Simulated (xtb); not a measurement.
# GFN1-xTB run of CH3F3SV (V(SMe)F3)

Aim: the energy change on altering one bond length of CH3F3SV (V(SMe)F3) at GFN1-xTB, from 2 runs. 

The calculation is run with xtb 6.7.1.

1 further run of the same task is left out (set aside as unsound or not needed).

**1. Starting point**

CH3F3SV: 9 atoms, total charge 0, spin state doublet. SMILES: `C[S][V]([F])([F])[F]`. The shape comes from GFN2-xTB, which is rough for such elements, and wasn't checked as a minimum.

Bond lengths: V1–S2 2.210 Å, S2–C3 1.820 Å, V1–F7 1.636 Å, V1–F8 1.721 Å, V1–F9 1.640 Å, C3–H4 1.090 Å, C3–H5 1.087 Å, C3–H6 1.090 Å. Some angles: V1–S2–C3 99.9°, S2–V1–F7 98.2°, S2–V1–F8 93.5°, S2–V1–F9 98.0°, F7–V1–F8 113.6°, F7–V1–F9 130.3°, F8–V1–F9 111.9°, S2–C3–H4 108.7°, S2–C3–H5 107.5°, S2–C3–H6 109.0°.

**2. Energy and gradient at GFN1-xTB**

The input, coord:

```
$coord angs
    -0.2868100     0.7115800    -1.3839300  V
    -0.4329600     0.8170000     0.8191300  S
     0.3367600    -0.7723200     1.2590500  C
    -0.2670900    -1.5802100     0.8445800  H
     0.3536000    -0.8371500     2.3440300  H
     1.3536900    -0.7940500     0.8666500  H
     1.3352600     0.8770700    -1.5187700  F
    -1.1517800     2.1813000    -1.6183800  F
    -1.2406600    -0.6032200    -1.6123400  F
$end
```

Command:

```console
$ xtb --gfn 1 -c 0 --uhf 1 --grad -- coord > out.txt
```

Output:

```text
* xtb version 6.7.1
[...]
          :  # basis functions                  42          :
[...]
          :  # electrons                        39          :
[...]
          :  Hamiltonian                  GFN1-xTB          :
[...]
          :  net charge                          0          :
          :  unpaired electrons                  1          :
[...]
   *** convergence criteria satisfied after 23 iterations ***
[...]
         ::                     SUMMARY                     ::
         :::::::::::::::::::::::::::::::::::::::::::::::::::::
         :: total energy             -24.269399335639 Eh    ::
         :: gradient norm              0.026686248798 Eh/a0 ::
         :: HOMO-LUMO gap              0.437429472820 eV    ::
         ::.................................................::
         :: SCC energy               -24.345812022676 Eh    ::
         :: -> electrostatic           0.134633136363 Eh    ::
         :: repulsion energy           0.079558404157 Eh    ::
         :: dispersion energy         -0.003145717121 Eh    ::
         :: halogen bond corr.         0.000000000000 Eh    ::
         :: add. restraining           0.000000000000 Eh    ::
         :: total charge              -0.000000000001 e     ::
         :::::::::::::::::::::::::::::::::::::::::::::::::::::
[...]
        20        0.9998           -0.4240158             -11.5381 (HOMO)
        21        0.0002           -0.4079406             -11.1006 (LUMO)
[...]
     #   Z sym  total        # sym  WBO       # sym  WBO       # sym  WBO
 ---------------------------------------------------------------------------
     1  23 V    4.672 --     2 S    1.329     7 F    1.074     9 F    1.071
                             8 F    1.069
     2  16 S    2.517 --     1 V    1.329     3 C    0.969
     3   6 C    3.964 --     5 H    0.974     4 H    0.970     2 S    0.969
                             6 H    0.969
     4   1 H    0.992 --     3 C    0.970
     5   1 H    1.002 --     3 C    0.974
     6   1 H    0.992 --     3 C    0.969
     7   9 F    1.225 --     1 V    1.074
     8   9 F    1.224 --     1 V    1.069
     9   9 F    1.222 --     1 V    1.071
 ---------------------------------------------------------------------------
[...]
          | TOTAL ENERGY              -24.269399335639 Eh   |
          | GRADIENT NORM               0.026686248798 Eh/α |
          | HOMO-LUMO GAP               0.437429472820 eV   |
           -------------------------------------------------
[...]
```

Standard error:

```text
normal termination of xtb
```

Wall time 0.03 s (1 thread of Intel Xeon 6975P-C (Granite Rapids), shared host).

**3. The distorted shape, same level**

The input, coord:

```
$coord
     -2.074656612908      1.188322148127     -2.487841450605  v
     -2.350840086022      1.387537076185      1.675338585513  s
     -0.896280093375     -1.615842448205      2.506666902258  c
     -2.037391213730     -3.142533287029      1.723432115385  h
     -0.864457105436     -1.738353392865      4.556981952955  h
      1.025439094541     -1.656906196894      1.765138370955  h
      2.523275705168      1.657422092126     -2.870059346298  f
     -3.709213018925      3.965690428012     -2.930887740523  f
     -3.877171876882     -1.296289760531     -2.919473794731  f
$end
```

Command:

```console
$ xtb coord --gfn 1 -u 1 --json --grad > out.txt 2> xtb.err
```

Output:

```text
* xtb version 6.7.1
[...]
          :  # basis functions                  42          :
[...]
          :  # electrons                        39          :
[...]
          :  Hamiltonian                  GFN1-xTB          :
[...]
          :  net charge                          0          :
          :  unpaired electrons                  1          :
[...]
   *** convergence criteria satisfied after 41 iterations ***
[...]
         ::                     SUMMARY                     ::
         :::::::::::::::::::::::::::::::::::::::::::::::::::::
         :: total energy             -24.229439370693 Eh    ::
         :: gradient norm              0.046927323243 Eh/a0 ::
         :: HOMO-LUMO gap              0.291779021884 eV    ::
         ::.................................................::
         :: SCC energy               -24.298836097336 Eh    ::
         :: -> electrostatic           0.139626543058 Eh    ::
         :: repulsion energy           0.072509483419 Eh    ::
         :: dispersion energy         -0.003112756775 Eh    ::
         :: halogen bond corr.         0.000000000000 Eh    ::
         :: add. restraining           0.000000000000 Eh    ::
         :: total charge               0.000000000004 e     ::
         :::::::::::::::::::::::::::::::::::::::::::::::::::::
[...]
        20        0.9962           -0.4434115             -12.0658 (HOMO)
        21        0.0033           -0.4326888             -11.7741 (LUMO)
[...]
     #   Z sym  total        # sym  WBO       # sym  WBO       # sym  WBO
 ---------------------------------------------------------------------------
     1  23 v    4.462 --     2 s    1.338     9 f    1.097     8 f    1.091
                             7 f    0.796
     2  16 s    2.557 --     1 v    1.338     3 c    0.968     7 f    0.120
     3   6 c    3.960 --     5 h    0.972     2 s    0.968     6 h    0.968
                             4 h    0.965
     4   1 h    0.992 --     3 c    0.965
     5   1 h    1.002 --     3 c    0.972
     6   1 h    0.993 --     3 c    0.968
     7   9 f    1.008 --     1 v    0.796     2 s    0.120
     8   9 f    1.243 --     1 v    1.091
     9   9 f    1.233 --     1 v    1.097
 ---------------------------------------------------------------------------
[...]
          | TOTAL ENERGY              -24.229439370693 Eh   |
          | GRADIENT NORM               0.046927323243 Eh/α |
          | HOMO-LUMO GAP               0.291779021884 eV   |
           -------------------------------------------------
[...]
```

Standard error:

```text
normal termination of xtb
```

It took 0.034 s on 1 thread of Intel Xeon 6975P-C (Granite Rapids), shared host.

**4. Summary of results**

At GFN1-xTB:

| quantity | value |
| --- | --- |
| first shape: total energy | -24.26940 Eh |
| first shape: dipole moment | 4.29 D |
| first shape: HOMO energy (partly filled) | -11.54 eV |
| first shape: LUMO energy | -11.10 eV |
| first shape: dispersion energy | -8.26 kJ/mol |
| first shape: largest force on an atom | 0.954 eV/Å |
| distorted shape: total energy | -24.22944 Eh |
| distorted shape: dipole moment | 5.17 D |
| distorted shape: HOMO energy (partly filled) | -12.07 eV |
| distorted shape: LUMO energy | -11.77 eV |
| distorted shape: dispersion energy | -8.17 kJ/mol |
| distorted shape: largest force on an atom | 1.568 eV/Å |
| energy change with the V1–F7 bond stretched from 1.636 to 2.454 Å | 1.087 eV |

With the V1–F7 bond stretched from 1.636 to 2.454 Å the energy rises by 1.09 eV (105 kJ/mol). The first shape isn't relaxed at this level, so the change isn't measured from a minimum. The largest force (first shape) is 0.95 eV/Å: the shape isn't a stationary point for this species at this level. Mulliken charges (distorted shape) run from -0.36 on F7 to +0.72 on V1.
